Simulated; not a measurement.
**ZrW4: a short molecular-dynamics run**

Aim: set ZrW4 (a defect cell, 5 atoms, not relaxed) in motion for 40 steps of 0.5 fs at constant energy, with velocities drawn for 300 K, and see how temperature, energy and positions respond.

Method: DFT PBE, plane waves, PAW, scalar-relativistic, no spin polarisation.

## 1. The system as given

The cell holds 5 atoms (W4Zr): a = 5.561 Å, b = 5.394 Å, c = 5.420 Å, α = 60.89°, β = 60.39°, γ = 61.25°.

Coordinates:

```cif
data_structure
_symmetry_space_group_name_H-M 'P 1'
_symmetry_Int_Tables_number 1
_cell_length_a 5.5606
_cell_length_b 5.3935
_cell_length_c 5.4203
_cell_angle_alpha 60.890
_cell_angle_beta 60.388
_cell_angle_gamma 61.255
_cell_volume 117.12
loop_
_atom_site_label
_atom_site_type_symbol
_atom_site_fract_x
_atom_site_fract_y
_atom_site_fract_z
_atom_site_occupancy
W1 W 0.61024 0.62060 0.65066 1
W2 W 0.10254 0.62099 0.61703 1
W3 W 0.61483 0.62054 0.13367 1
W4 W 0.62847 0.13001 0.60639 1
Zr1 Zr 0.00464 0.00436 0.01256 1
```

## 2. Dynamics

input.yaml

```yaml
crystal:
  lattice:
    - [-0.103093, 3.96119, 3.901161]
    - [3.800523, -0.02882, 3.826888]
    - [3.789267, 3.875661, -0.017564]
  atoms:
    - { symbol: W, position: [0.610242, 0.620596, 0.65066] }
    - { symbol: W, position: [0.10254, 0.62099, 0.617031] }
    - { symbol: W, position: [0.614826, 0.620536, 0.133667] }
    - { symbol: W, position: [0.628465, 0.13001, 0.606392] }
    - { symbol: Zr, position: [0.004636, 0.004356, 0.012561] }
kpoints:
  mp_grid: { grid: [3, 3, 3] }
magnetization:
  spin_polarized: false
scf:
  occupations: { method: fermi_dirac, width: 0.1 }
hamiltonian:
  pseudopotentials: { kind: paw }
  xc: pbe
basis:
  ecutwfc: 420
md:
  timestep: 0.5
  n_steps: 40
  ensemble: nve
  temperature: 300.0
  initial_velocities: maxwell_boltzmann
  seed: 950166
```

The run is started by

```
$ dft run input.yaml --threads 2 --pin off --max-ram 2560MiB --backend cpu --events-out ev --progress --plain --runs-dir out
```

Standard output:

```text
Warning: md: disabling space-group detection — thermal motion breaks the input geometry's symmetry, so no spatial operation reduces the k-mesh or symmetrises the density; time reversal is kept, so that k and −k are solved as one point where they differ and the mesh holds both, and exact exchange and, on two spinor components, a DFT+U term hold to it where the run has them: on two components no moment then forms, and a state that bears one, which a typed moment (crystal.atoms[].spin; refused beside efield: under a hybrid functional) reaches, can lie lower, under hf by electronvolts; crystal.symmetry.detect: false (a key that needs symmetry detection or time reversal refuses this as the deck is read) with time_reversal: false beside it drops time reversal too
Warning: RAYON_NUM_THREADS=2 ignored (pool sized by the plan → 2); use --threads N
Engine: dft, aarch64-unknown-linux-gnu
Pseudopotentials: kind: paw
Pseudopotential: W, paw, valence charge 14, recommended cutoff 420 eV (normal), W.paw
Pseudopotential: Zr, paw, valence charge 12, recommended cutoff 420 eV (normal), Zr.paw
Functional definition: PBE
  parameter kappa = 0.804
  parameter beta = 0.06672455060314922
  exchange = pbe_x(kappa = kappa, mu = beta*pi^2/3)
  correlation = pbe_c(beta = beta)
Crystal: 5 atoms, lattice volume = 117.123 Å³
Basis set: ecut = 420 eV, 2281 PW (Γ), exchange–correlation on 80×80×80 points (8 copies of the dense FFT grid, shifted against one another)
Bands: 41, of which v1, the nominal top of the filled ones, is band 34 counted from 1 (33 counted from 0)
Symmetry: 1 space group operations
k-points: 14 of 27 (time reversal used)
Non-local potential: W, projectors of the file, l = 0: 3, l = 1: 2, l = 2: 2, l = 3: 1
Non-local potential: Zr, projectors of the file, l = 0: 3, l = 1: 2, l = 2: 2, l = 3: 2
PAW form: soft (Blöchl's): semilocal exchange-correlation on the pseudo side does not see the compensation charge
PAW one-centre angular grid: W, 590 points (default); XC on 64 Gauss nodes
PAW one-centre angular grid: Zr, 590 points (default); XC on 64 Gauss nodes
Initial density: superposition of atomic densities (neutral atoms: chi_scale 0, normalization atom), corrected by the library's trained network
Initial wavefunctions: pseudopotential atomic-orbital guess
Functional: x = pbe(κ = 0.804, μ = 0.2195149727645171), c = pbe(β = 0.06672455060314922)
SCF iter   1: F=—  HF=-45717.596794 eV  |F-HF|=—  |Δ(HF+E_count)|=         —  Δρ=6.59e-3  dr2=5.39e-2  ethr=1.77e-3  ⟨swp⟩=5.4  Hψ=2239  notcnv=0
preconditioner: auto → LDOS  [metal: Δε(μ)=0.040 eV  Ē_g=3.545 eV  σ=0.100 eV  W_gap=0.10  n_scr=26 (ndim 8)  ℏωp=18.2 eV  f_vac=0.030  D(μ)=8.89/eV (n_scr^D=112)  β→1.0]
SCF iter   2: F=—  HF=-45717.595098 eV  |F-HF|=—  |Δ(HF+E_count)|=   1.70e-3  Δρ=2.27e-3  dr2=1.18e-2  ethr=7.93e-5  ⟨swp⟩=2.0  Hψ=898  notcnv=0
SCF iter   3: F=—  HF=-45717.594587 eV  |F-HF|=—  |Δ(HF+E_count)|=   5.11e-4  Δρ=1.38e-3  dr2=6.93e-3  ethr=1.73e-5  ⟨swp⟩=2.4  Hψ=948  notcnv=0
SCF iter   4: F=—  HF=-45717.593103 eV  |F-HF|=—  |Δ(HF+E_count)|=   1.48e-3  Δρ=5.30e-4  dr2=7.47e-4  ethr=1.02e-5  ⟨swp⟩=2.0  Hψ=777  notcnv=0
SCF iter   5: F=—  HF=-45717.592941 eV  |F-HF|=—  |Δ(HF+E_count)|=   1.62e-4  Δρ=1.39e-4  dr2=6.91e-5  ethr=1.10e-6  ⟨swp⟩=2.0  Hψ=774  notcnv=0
SCF iter   6: F=—  HF=-45717.592921 eV  |F-HF|=—  |Δ(HF+E_count)|=   2.06e-5  Δρ=3.57e-5  dr2=3.35e-6  ethr=1.02e-7  ⟨swp⟩=2.0  Hψ=810  notcnv=0
SCF iter   7: F=—  HF=-45717.592919 eV  |F-HF|=—  |Δ(HF+E_count)|=   1.78e-6  Δρ=1.17e-5  dr2=1.80e-7  ethr=4.93e-9  ⟨swp⟩=2.0  Hψ=877  notcnv=0
SCF iter   8: F=—  HF=-45717.592919 eV  |F-HF|=—  |Δ(HF+E_count)|=   1.38e-7  Δρ=3.95e-6  dr2=2.15e-8  ethr=2.65e-10  ⟨swp⟩=2.4  Hψ=1002  notcnv=0
SCF iter   9: F=-45717.592919 eV  HF=-45717.592919 eV  |F-HF|=3.42e-10  |Δ(HF+E_count)|=   5.79e-9  Δρ=9.22e-7  dr2=1.19e-9  ethr=7.35e-12  ⟨swp⟩=5.1  Hψ=2211  notcnv=0
SCF 1 converged in 9 iterations: F = -45717.592919 eV  dr2 = 1.19e-9
md step     0: t =     0.00 fs  T =   300.0 K  F+E_penalty+E_count = -45717.59291894 eV  E_kin = 0.155112 eV  conserved = -45717.43780694 eV  (9 SCF iters)
[... 11 lines left out ...]
md step     1: t =     0.50 fs  T =   296.2 K  F+E_penalty+E_count = -45717.59095036 eV  E_kin = 0.153143 eV  conserved = -45717.43780690 eV  (6 SCF iters)
[... 9 lines left out ...]
md step     2: t =     1.00 fs  T =   292.4 K  F+E_penalty+E_count = -45717.58898672 eV  E_kin = 0.151180 eV  conserved = -45717.43780686 eV  (6 SCF iters)
[... 1 line left out ...]
md step     3: t =     1.50 fs  T =   288.6 K  F+E_penalty+E_count = -45717.58702867 eV  E_kin = 0.149222 eV  conserved = -45717.43780681 eV  (6 SCF iters)
md step     4: t =     2.00 fs  T =   284.8 K  F+E_penalty+E_count = -45717.58507687 eV  E_kin = 0.147270 eV  conserved = -45717.43780677 eV  (6 SCF iters)
md step     5: t =     2.50 fs  T =   281.1 K  F+E_penalty+E_count = -45717.58313197 eV  E_kin = 0.145325 eV  conserved = -45717.43780673 eV  (2 SCF iters)
md step     6: t =     3.00 fs  T =   277.3 K  F+E_penalty+E_count = -45717.58119461 eV  E_kin = 0.143388 eV  conserved = -45717.43780670 eV  (3 SCF iters)
md step     7: t =     3.50 fs  T =   273.6 K  F+E_penalty+E_count = -45717.57926544 eV  E_kin = 0.141459 eV  conserved = -45717.43780666 eV  (2 SCF iters)
md step     8: t =     4.00 fs  T =   269.9 K  F+E_penalty+E_count = -45717.57734509 eV  E_kin = 0.139538 eV  conserved = -45717.43780662 eV  (3 SCF iters)
md step     9: t =     4.50 fs  T =   266.2 K  F+E_penalty+E_count = -45717.57543420 eV  E_kin = 0.137628 eV  conserved = -45717.43780659 eV  (2 SCF iters)
md step    10: t =     5.00 fs  T =   262.5 K  F+E_penalty+E_count = -45717.57353339 eV  E_kin = 0.135727 eV  conserved = -45717.43780654 eV  (5 SCF iters)
md step    11: t =     5.50 fs  T =   258.9 K  F+E_penalty+E_count = -45717.57164328 eV  E_kin = 0.133837 eV  conserved = -45717.43780651 eV  (3 SCF iters)
md step    12: t =     6.00 fs  T =   255.2 K  F+E_penalty+E_count = -45717.56976450 eV  E_kin = 0.131958 eV  conserved = -45717.43780647 eV  (2 SCF iters)
md step    13: t =     6.50 fs  T =   251.6 K  F+E_penalty+E_count = -45717.56789766 eV  E_kin = 0.130091 eV  conserved = -45717.43780643 eV  (3 SCF iters)
md step    14: t =     7.00 fs  T =   248.0 K  F+E_penalty+E_count = -45717.56604336 eV  E_kin = 0.128237 eV  conserved = -45717.43780639 eV  (2 SCF iters)
md step    15: t =     7.50 fs  T =   244.5 K  F+E_penalty+E_count = -45717.56420220 eV  E_kin = 0.126396 eV  conserved = -45717.43780636 eV  (3 SCF iters)
md step    16: t =     8.00 fs  T =   240.9 K  F+E_penalty+E_count = -45717.56237479 eV  E_kin = 0.124568 eV  conserved = -45717.43780632 eV  (2 SCF iters)
md step    17: t =     8.50 fs  T =   237.4 K  F+E_penalty+E_count = -45717.56056172 eV  E_kin = 0.122755 eV  conserved = -45717.43780629 eV  (2 SCF iters)
md step    18: t =     9.00 fs  T =   233.9 K  F+E_penalty+E_count = -45717.55876357 eV  E_kin = 0.120957 eV  conserved = -45717.43780626 eV  (3 SCF iters)
md step    19: t =     9.50 fs  T =   230.5 K  F+E_penalty+E_count = -45717.55698093 eV  E_kin = 0.119175 eV  conserved = -45717.43780622 eV  (2 SCF iters)
md step    20: t =    10.00 fs  T =   227.1 K  F+E_penalty+E_count = -45717.55521437 eV  E_kin = 0.117408 eV  conserved = -45717.43780618 eV  (5 SCF iters)
md step    21: t =    10.50 fs  T =   223.7 K  F+E_penalty+E_count = -45717.55346447 eV  E_kin = 0.115658 eV  conserved = -45717.43780615 eV  (2 SCF iters)
md step    22: t =    11.00 fs  T =   220.3 K  F+E_penalty+E_count = -45717.55173179 eV  E_kin = 0.113926 eV  conserved = -45717.43780612 eV  (3 SCF iters)
md step    23: t =    11.50 fs  T =   217.0 K  F+E_penalty+E_count = -45717.55001689 eV  E_kin = 0.112211 eV  conserved = -45717.43780609 eV  (2 SCF iters)
md step    24: t =    12.00 fs  T =   213.7 K  F+E_penalty+E_count = -45717.54832033 eV  E_kin = 0.110514 eV  conserved = -45717.43780605 eV  (3 SCF iters)
md step    25: t =    12.50 fs  T =   210.5 K  F+E_penalty+E_count = -45717.54664265 eV  E_kin = 0.108837 eV  conserved = -45717.43780602 eV  (3 SCF iters)
md step    26: t =    13.00 fs  T =   207.3 K  F+E_penalty+E_count = -45717.54498440 eV  E_kin = 0.107178 eV  conserved = -45717.43780599 eV  (2 SCF iters)
md step    27: t =    13.50 fs  T =   204.1 K  F+E_penalty+E_count = -45717.54334611 eV  E_kin = 0.105540 eV  conserved = -45717.43780596 eV  (2 SCF iters)
md step    28: t =    14.00 fs  T =   201.0 K  F+E_penalty+E_count = -45717.54172831 eV  E_kin = 0.103922 eV  conserved = -45717.43780593 eV  (2 SCF iters)
md step    29: t =    14.50 fs  T =   197.9 K  F+E_penalty+E_count = -45717.54013152 eV  E_kin = 0.102326 eV  conserved = -45717.43780589 eV  (3 SCF iters)
md step    30: t =    15.00 fs  T =   194.9 K  F+E_penalty+E_count = -45717.53855628 eV  E_kin = 0.100750 eV  conserved = -45717.43780586 eV  (5 SCF iters)
md step    31: t =    15.50 fs  T =   191.9 K  F+E_penalty+E_count = -45717.53700308 eV  E_kin = 0.099197 eV  conserved = -45717.43780583 eV  (3 SCF iters)
md step    32: t =    16.00 fs  T =   188.9 K  F+E_penalty+E_count = -45717.53547243 eV  E_kin = 0.097667 eV  conserved = -45717.43780580 eV  (3 SCF iters)
md step    33: t =    16.50 fs  T =   186.0 K  F+E_penalty+E_count = -45717.53396482 eV  E_kin = 0.096159 eV  conserved = -45717.43780577 eV  (2 SCF iters)
md step    34: t =    17.00 fs  T =   183.1 K  F+E_penalty+E_count = -45717.53248076 eV  E_kin = 0.094675 eV  conserved = -45717.43780575 eV  (3 SCF iters)
md step    35: t =    17.50 fs  T =   180.3 K  F+E_penalty+E_count = -45717.53102071 eV  E_kin = 0.093215 eV  conserved = -45717.43780572 eV  (2 SCF iters)
md step    36: t =    18.00 fs  T =   177.5 K  F+E_penalty+E_count = -45717.52958517 eV  E_kin = 0.091779 eV  conserved = -45717.43780569 eV  (2 SCF iters)
md step    37: t =    18.50 fs  T =   174.8 K  F+E_penalty+E_count = -45717.52817459 eV  E_kin = 0.090369 eV  conserved = -45717.43780566 eV  (3 SCF iters)
md step    38: t =    19.00 fs  T =   172.1 K  F+E_penalty+E_count = -45717.52678945 eV  E_kin = 0.088984 eV  conserved = -45717.43780564 eV  (2 SCF iters)
md step    39: t =    19.50 fs  T =   169.5 K  F+E_penalty+E_count = -45717.52543019 eV  E_kin = 0.087625 eV  conserved = -45717.43780561 eV  (2 SCF iters)
[... 9 lines left out ...]
md step    40: t =    20.00 fs  T =   166.9 K  F+E_penalty+E_count = -45717.52409728 eV  E_kin = 0.086292 eV  conserved = -45717.43780558 eV  (6 SCF iters)
SCF converged after 6 iterations
Free energy (F): -45717.524097 eV
Harris-Foulkes:  -45717.524097 eV  (|F-HF|=1.53e-10)
Internal energy: -45717.244530 eV  (E = F + TS)
E sigma→0 (E₀):  -45717.384314 eV
Entropy (-TS):   -0.279567 eV (-55.913 meV/atom)
Fermi energy:    13.551019 eV
--- Per-component energies (eV) ---
  E_band       = -892.961286
  E_kinetic    = 2109.574116
  E_local      = -5134.823835  (includes V_loc(G=0)·N_el)
  E_nonlocal   = 88.191502
  E_hartree    = 1876.762596
  E_xc         = -1217.418528
  E_vxc        = -1130.286403  (∫ρ·V_xc dr)
  E_paw        = -37203.542202  (= ΣΔE_a)
  E_vpaw       = -579.141212  (= ΣTr[D̂ρ^β])
  E_aug_tail   = -0.000210  (compensation charges beyond the density's cutoff)
  E_ewald      = -6235.987970
  E_smearing   = -0.279567  (= −TS)
  E_closure    = 0.000000  (closes the sum)
  Σ components = -45717.524097   (vs F -45717.524097, Δ=0.00e0)
--- Forces (eV/Å), atoms counted from 1 ---
  atom   1  W     -0.41810270    -0.58110805    -0.45118951
  atom   2  W     -0.34261987     0.82740351     0.25232588
  atom   3  W      0.65634605     0.54769216     0.46741799
  atom   4  W      0.27198892    -0.00849268    -0.15204417
  atom   5  Zr    -0.16761109    -0.78549484    -0.11651008
  max |Σ_I F_I| component: 1.32e-6 eV/Å
--- MD trajectory: 40 steps, t = 0.0 → 20.0 fs ---
  final state: T = 166.9 K   F+E_penalty+E_count = -45717.52409728 eV   E_kin = 0.086292 eV
  conserved energy: peak-to-peak 1.360e-6 eV (2.719e-7 eV/atom) over 20.0 fs
```

Run time: 62 s. Hardware: 2 threads of Arm Neoverse V2, shared host; peak memory 0.41 GiB.

## 3. What the atoms did

One step in 2; energies are changes from step 0; msd is the mean square displacement from the start, the centre of mass held:

```csv
time (fs),T (K),potential energy change (meV/atom),total energy change (meV/atom),msd Zr (Å²),msd W (Å²)
0.0,300,0.0,0.00,0.000,0.000
1.0,292,0.8,0.00,0.000,0.000
2.0,285,1.6,0.00,0.000,0.000
3.0,277,2.3,0.00,0.000,0.000
4.0,270,3.1,0.00,0.000,0.000
5.0,263,3.9,0.00,0.000,0.000
6.0,255,4.6,0.00,0.001,0.000
7.0,248,5.4,0.00,0.001,0.000
8.0,241,6.1,0.00,0.001,0.000
9.0,234,6.8,0.00,0.001,0.000
10.0,227,7.5,0.00,0.001,0.000
11.0,220,8.2,0.00,0.002,0.000
12.0,214,8.9,0.00,0.002,0.000
13.0,207,9.6,0.00,0.002,0.000
14.0,201,10.2,0.00,0.002,0.000
15.0,195,10.9,0.00,0.003,0.000
16.0,189,11.5,0.00,0.003,0.000
17.0,183,12.1,0.00,0.003,0.000
18.0,178,12.7,0.00,0.004,0.001
19.0,172,13.2,0.00,0.004,0.001
20.0,167,13.8,0.00,0.005,0.001
```

time (fs), T (K) and a bar:
```
      0.0        300 ##############################
      1.0        292 ############################
      1.5        289 ###########################
      2.5        281 ##########################
      3.5        274 ########################
      4.5        266 ######################
      5.0        263 ######################
      6.0        255 ####################
      7.0        248 ##################
      8.0        241 #################
      8.5        237 ################
      9.5        230 ##############
     10.5        224 #############
     11.5        217 ###########
     12.0        214 ###########
     13.0        207 #########
     14.0        201 ########
     15.0        195 ######
     15.5        192 ######
     16.5        186 ####
     17.5        180 ###
     18.5        175 ##
     19.0        172 #
     20.0        167
```

## 4. Snapshots as a file

Positions (Å) and forces (eV/Å):

```xyz
5
Lattice="-0.103 3.961 3.901 3.801 -0.029 3.827 3.789 3.876 -0.018" Properties=species:S:1:pos:R:3:forces:R:3 pbc="T T T" time_fs=2.5 T=281 dE=0.0098
W     4.763    4.921    4.745   -0.344   -0.562   -0.578
W     4.688    2.776    2.766   -0.406    0.663    0.391
W     2.801    2.933    4.766    0.759    0.464    0.307
W     2.726    4.837    2.942    0.273   -0.141    0.011
Zr    0.062    0.076    0.035   -0.282   -0.424   -0.130
5
Lattice="-0.103 3.961 3.901 3.801 -0.029 3.827 3.789 3.876 -0.018" Properties=species:S:1:pos:R:3:forces:R:3 pbc="T T T" time_fs=5.0 T=263 dE=0.0194
W     4.765    4.921    4.746   -0.363   -0.574   -0.567
W     4.688    2.773    2.766   -0.405    0.695    0.378
W     2.801    2.931    4.762    0.755    0.484    0.323
W     2.725    4.838    2.945    0.279   -0.127   -0.007
Zr    0.061    0.085    0.036   -0.267   -0.479   -0.127
5
Lattice="-0.103 3.961 3.901 3.801 -0.029 3.827 3.789 3.876 -0.018" Properties=species:S:1:pos:R:3:forces:R:3 pbc="T T T" time_fs=7.5 T=244 dE=0.0287
W     4.766    4.920    4.747   -0.379   -0.583   -0.554
W     4.688    2.771    2.767   -0.401    0.724    0.363
W     2.801    2.929    4.757    0.748    0.502    0.342
W     2.725    4.839    2.948    0.283   -0.110   -0.027
Zr    0.059    0.094    0.036   -0.251   -0.533   -0.124
5
Lattice="-0.103 3.961 3.901 3.801 -0.029 3.827 3.789 3.876 -0.018" Properties=species:S:1:pos:R:3:forces:R:3 pbc="T T T" time_fs=10.0 T=227 dE=0.0377
W     4.768    4.920    4.748   -0.393   -0.589   -0.538
W     4.688    2.768    2.767   -0.394    0.751    0.345
W     2.802    2.927    4.753    0.736    0.517    0.363
W     2.724    4.839    2.951    0.285   -0.093   -0.048
Zr    0.057    0.103    0.037   -0.235   -0.586   -0.122
5
Lattice="-0.103 3.961 3.901 3.801 -0.029 3.827 3.789 3.876 -0.018" Properties=species:S:1:pos:R:3:forces:R:3 pbc="T T T" time_fs=12.5 T=210 dE=0.0463
W     4.769    4.919    4.748   -0.403   -0.592   -0.519
W     4.687    2.766    2.768   -0.385    0.775    0.325
W     2.802    2.926    4.749    0.721    0.529    0.386
W     2.723    4.840    2.954    0.284   -0.074   -0.072
Zr    0.055    0.111    0.037   -0.218   -0.638   -0.120
5
Lattice="-0.103 3.961 3.901 3.801 -0.029 3.827 3.789 3.876 -0.018" Properties=species:S:1:pos:R:3:forces:R:3 pbc="T T T" time_fs=15.0 T=195 dE=0.0544
W     4.770    4.918    4.748   -0.411   -0.591   -0.499
W     4.687    2.764    2.769   -0.373    0.796    0.303
W     2.803    2.924    4.745    0.703    0.538    0.411
W     2.723    4.841    2.957    0.282   -0.053   -0.097
Zr    0.053    0.118    0.037   -0.201   -0.689   -0.118
5
Lattice="-0.103 3.961 3.901 3.801 -0.029 3.827 3.789 3.876 -0.018" Properties=species:S:1:pos:R:3:forces:R:3 pbc="T T T" time_fs=17.5 T=180 dE=0.0619
W     4.771    4.917    4.748   -0.416   -0.588   -0.476
W     4.686    2.762    2.769   -0.359    0.813    0.279
W     2.804    2.923    4.741    0.681    0.544    0.439
W     2.722    4.842    2.960    0.278   -0.031   -0.124
Zr    0.050    0.126    0.037   -0.185   -0.738   -0.117
5
Lattice="-0.103 3.961 3.901 3.801 -0.029 3.827 3.789 3.876 -0.018" Properties=species:S:1:pos:R:3:forces:R:3 pbc="T T T" time_fs=20.0 T=167 dE=0.0688
W     4.772    4.915    4.748   -0.418   -0.581   -0.451
W     4.685    2.760    2.770   -0.343    0.827    0.252
W     2.806    2.922    4.737    0.656    0.548    0.467
W     2.722    4.843    2.963    0.272   -0.008   -0.152
Zr    0.048    0.132    0.038   -0.168   -0.785   -0.117
```

## 5. Results

| quantity | value |
| --- | --- |
| length | 40 steps of 0.5 fs |
| temperature, first and last step | 300 and 167 K |
| temperature, second half | mean 196 K, from 167 to 227 K |
| potential energy, second half | +11 meV/atom from the start |
| largest change of the total energy | 0.00 meV/atom |
| mean square displacement, second half | Zr 0.003, W 0.000 Å² |

What this shows: The temperature starts at 300 K and averages 196 K in the second half, where it still falls, from 227 to 167 K. The total energy strays from its start by at most 0.00 meV/atom, under 0.1 % of the mean kinetic energy, so a step of 0.5 fs is short enough over this time. No atom gets farther than 0.07 Å from its start, with the drift of the whole removed, against a typical distance of 2.6 Å between sites at the start. Averages from a run of 20 fs with 5 atoms are rough. The k-mesh is coarse for this cell.
